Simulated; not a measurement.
# V2O5: the cost of one run

Program: an electronic-structure code. Level of theory: DFT, PBE, plane-wave PAW, default files, scalar-relativistic. These are calculated values, not measurements.

### 1 Starting point

Symmetry: Pmn2_1, No. 31, orthorhombic system. Conventional cell: a = 11.480 Å, b = 4.360 Å, c = 3.555 Å, α = 90.00°, β = 90.00°, γ = 90.00°. Around V (site symmetry 1) lie 5 O at 1.58 to 2.01 Å. Around O (site symmetry m) lie 2 V at 1.75 Å. O (site symmetry 1) is surrounded by 1 V at 1.58 Å. O (site symmetry 1) has 3 V at 1.75 to 2.01 Å as nearest neighbours.

Structure file:

```
V O
1.0
    11.48000    0.00000    0.00000
     0.00000    4.36000    0.00000
     0.00000    0.00000    3.55500
V O
4 10
Cartesian
  1.6761 0.4142 0.0000
  4.0639 3.9458 1.7775
  9.8039 0.4142 0.0000
  7.4161 3.9458 1.7775
  0.0000 0.7412 0.3911
  5.7400 3.6188 2.1686
  1.7794 1.9620 3.2706
  3.9606 2.3980 1.4931
  9.7006 1.9620 3.2706
  7.5194 2.3980 1.4931
  2.2386 0.1744 1.6353
  3.5014 4.1856 3.4128
  9.2414 0.1744 1.6353
  7.9786 4.1856 3.4128
```

### 2 Single point at the given positions

input.yaml reads:

```yaml
crystal:
  lattice:
    - [11.48, 0.0, 0.0]
    - [0.0, 4.36, 0.0]
    - [0.0, 0.0, 3.555]
  atoms:
    - { symbol: V, position: [0.146, 0.095, 0.0] }
    - { symbol: V, position: [0.354, 0.905, 0.5] }
    - { symbol: V, position: [0.854, 0.095, 0.0] }
    - { symbol: V, position: [0.646, 0.905, 0.5] }
    - { symbol: O, position: [0.0, 0.17, 0.11] }
    - { symbol: O, position: [0.5, 0.83, 0.61] }
    - { symbol: O, position: [0.155, 0.45, 0.92] }
    - { symbol: O, position: [0.345, 0.55, 0.42] }
    - { symbol: O, position: [0.845, 0.45, 0.92] }
    - { symbol: O, position: [0.655, 0.55, 0.42] }
    - { symbol: O, position: [0.195, 0.04, 0.46] }
    - { symbol: O, position: [0.305, 0.96, 0.96] }
    - { symbol: O, position: [0.805, 0.04, 0.46] }
    - { symbol: O, position: [0.695, 0.96, 0.96] }
kpoints:
  mp_grid: { grid: [2, 6, 7] }
scf:
  occupations: { method: fermi_dirac, width: 0.02 }
hamiltonian:
  xc: pbe
  pseudopotentials: { kind: paw }
output:
  forces: true
  stress: true
  populations: true
  efg:
    quadrupole_moments_barn: { V: -0.052, O: -0.02558 }
    contact_densities: true
```

The run is started by

```bash
> dft run input.yaml --threads 4 --pin off --max-ram 8192MiB --backend cpu --events-out ev --progress --plain --runs-dir out
```

Q: Estimate wall time and peak memory on 4 threads of Arm Neoverse V2, shared host.

About 18 s, with a peak of 0.7 GiB.
